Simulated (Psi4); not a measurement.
# As2 (SMILES [As]#[As]) at B3LYP/cc-pVDZ

Aim: the vertical ionisation energy of As2 at B3LYP/cc-pVDZ, from 2 runs. 

The results are computed with Psi4 1.11.

2 further runs of the same task are left out: 2 that didn't finish. Runs told in other sessions of the task aren't counted.

**1. Starting point**

As2 has 2 atoms, charge 0, and is taken as a singlet. As SMILES, `[As]#[As]`. The coordinates come from a PBE0-D4/def2-TZVP relaxation.

Bond lengths: As1–As2 2.089 Å.

**2. A single-point energy at B3LYP/cc-pVDZ**

as2.py reads:

```python
import psi4

psi4.set_memory('1600 MB')
psi4.set_num_threads(1)
psi4.set_output_file('run.log', False)

mol = psi4.geometry("""
0 1
As     0.000000     0.000000     0.002480
As     0.000000     0.000000     2.091490
units angstrom
symmetry c1
""")

psi4.set_options({
    'basis': 'cc-pVDZ',
    'reference': 'rks',
    'puream': True,
    'scf_type': 'pk',
    'dft_radial_points': 99,
    'dft_spherical_points': 590,
})

E = psi4.energy("b3lyp", molecule=mol)
print(f'b3lyp energy: {E:.10f} Eh')
```

Command:

```console
$ python as2.py
```

run.log:

```text
[...]
  Running in c1 symmetry.
[...]
  Nuclear repulsion =  275.859848645832244
[...]
  Multiplicity = 1
[...]
  Nalpha       = 33
  Nbeta        = 33
[...]
    Number of basis functions: 54
[...]
   @RKS iter   1: -4471.09482033310451   -5.73878e+00   2.34707e-02 ADIIS/DIIS
[...]
   @RKS iter   6: -4471.78823172205921   -2.11500e-07   8.90576e-07 DIIS
[...]
    Orbital Energies [Eh]
    ---------------------
    Doubly Occupied:
       1A   -425.902885     2A   -425.902884     3A    -53.887593
       4A    -53.887592     5A    -48.176296     6A    -48.176296
       7A    -48.176294     8A    -48.176294     9A    -48.174616
      10A    -48.174611    11A     -7.022925    12A     -7.022818
      13A     -5.080050    14A     -5.080050    15A     -5.079941
      16A     -5.079941    17A     -5.076934    18A     -5.075636
      19A     -1.669676    20A     -1.664597    21A     -1.664597
      22A     -1.664287    23A     -1.664287    24A     -1.663867
      25A     -1.663867    26A     -1.658646    27A     -1.658646
      28A     -1.654598    29A     -0.665702    30A     -0.478087
      31A     -0.275956    32A     -0.262381    33A     -0.262381
[...]
  @RKS Final Energy: -4471.78823172205921
   => Energetics <=
    Nuclear Repulsion Energy =            275.8598486458322441
    One-Electron Energy =               -6778.0538425487493441
    Two-Electron Energy =                2163.9955473347954467
    DFT Exchange-Correlation Energy =    -133.5897851539376404
    Empirical Dispersion Energy =           0.0000000000000000
    VV10 Nonlocal Energy =                  0.0000000000000000
    Total Energy =                      -4471.7882317220592086
[...]
 Multipole Moments:
 ------------------------------------------------------------------------------------
     Multipole            Electronic (a.u.)      Nuclear  (a.u.)        Total (a.u.)
 ------------------------------------------------------------------------------------
 L = 1.  Multiply by 2.5417464519 to convert [e a0] to [Debye]
 Dipole X            :          0.0000000            0.0000000            0.0000000
 Dipole Y            :          0.0000000            0.0000000            0.0000000
 Dipole Z            :          0.0000000            0.0000000            0.0000000
 Magnitude           :                                                    0.0000000
[...]
```

Standard output:

```text
b3lyp energy: -4471.7882317221 Eh
```

It took 51 s on 1 thread of Intel Xeon Platinum 8488C (Sapphire Rapids), shared host; peak memory 0.56 GiB.

**3. The doublet cation**

as2.py reads:

```python
import psi4

psi4.set_memory('1600 MB')
psi4.set_num_threads(1)
psi4.core.set_output_file('output.dat', False)

molecule = psi4.geometry("""
1 2
As     0.000000     0.000000     0.002480
As     0.000000     0.000000     2.091490
units angstrom
symmetry c1
""")

psi4.set_options({
    'basis': 'cc-pVDZ',
    'reference': 'uks',
    'puream': True,
    'scf_type': 'pk',
    'dft_radial_points': 99,
    'dft_spherical_points': 590,
    'maxiter': 100,
})

energy_value, wavefunction = psi4.energy("b3lyp", return_wfn=True)
print(f'total energy {energy_value:.8f} hartree = {energy_value * 27.211386:.5f} eV')
```

Command:

```console
$ python as2.py
```

output.dat:

```text
[...]
  Running in c1 symmetry.
[...]
  Nuclear repulsion =  275.859848645832244
[...]
  Multiplicity = 2
[...]
  Nalpha       = 33
  Nbeta        = 32
[...]
    Number of basis functions: 54
[...]
   @UKS iter   1: -4470.89962325700981   -5.54359e+00   2.23453e-02 ADIIS/DIIS
[...]
   @UKS iter   6: -4471.43010807675182   -1.25206e-07   8.03022e-07 DIIS
[...]
   @S^2 Observed:                7.512273253E-01
[...]
    Orbital Energies [Eh]
    ---------------------
    Alpha Occupied:
       1A   -426.184034     2A   -426.184033     3A    -54.167993
       4A    -54.167993     5A    -48.458657     6A    -48.458656
       7A    -48.455881     8A    -48.455880     9A    -48.454398
      10A    -48.454392    11A     -7.304707    12A     -7.304597
      13A     -5.367553    14A     -5.367446    15A     -5.358373
      16A     -5.358264    17A     -5.356283    18A     -5.354977
      19A     -1.952930    20A     -1.949016    21A     -1.948559
      22A     -1.948097    23A     -1.947349    24A     -1.944814
      25A     -1.943191    26A     -1.941539    27A     -1.935848
      28A     -1.933209    29A     -0.953765    30A     -0.744316
      31A     -0.544822    32A     -0.531032    33A     -0.518864
[...]
  @UKS Final Energy: -4471.43010807675182
   => Energetics <=
    Nuclear Repulsion Energy =            275.8598486458322441
    One-Electron Energy =               -6759.6687461534183967
    Two-Electron Energy =                2145.7617786850350967
    DFT Exchange-Correlation Energy =    -133.3829892542007087
    Empirical Dispersion Energy =           0.0000000000000000
    VV10 Nonlocal Energy =                  0.0000000000000000
    Total Energy =                      -4471.4301080767518215
  UHF NO Occupations:
  HONO-2 :   31  A 1.9997356
  HONO-1 :   32  A 1.9996923
[...]
 Multipole Moments:
 ------------------------------------------------------------------------------------
     Multipole            Electronic (a.u.)      Nuclear  (a.u.)        Total (a.u.)
 ------------------------------------------------------------------------------------
 L = 1.  Multiply by 2.5417464519 to convert [e a0] to [Debye]
 Dipole X            :          0.0000000            0.0000000            0.0000000
 Dipole Y            :          0.0000000            0.0000000            0.0000000
 Dipole Z            :          0.0000000            0.0000000            0.0000000
 Magnitude           :                                                    0.0000000
[...]
```

Standard output:

```text
total energy -4471.43010808 hartree = -121673.81064 eV
```

Wall time 38 s (1 thread of Intel Xeon Platinum 8488C (Sapphire Rapids), shared host); peak memory 0.56 GiB.

**4. What came out**

Level: B3LYP/cc-pVDZ.

| quantity | value |
| --- | --- |
| singlet As2: total energy | -4471.78823 Eh |
| singlet As2: dipole moment | 0.00 D |
| singlet As2: HOMO energy | -7.14 eV |
| singlet As2: LUMO energy | -2.66 eV |
| singlet As2: HOMO–LUMO gap | 4.48 eV |
| doublet cation: total energy | -4471.43011 Eh |
| doublet cation: HOMO energy (highest over α and β) | -13.92 eV |
| doublet cation: LUMO energy (lowest over α and β) | -12.36 eV |
| doublet cation: ⟨S²⟩ | 0.751 |
| vertical ionisation energy (to the doublet cation) | 9.745 eV |

**Reading.** The vertical ionisation energy comes to 9.75 eV (940 kJ/mol). The negative HOMO energy of the first species, 7.14 eV, lies 2.61 eV below that difference.
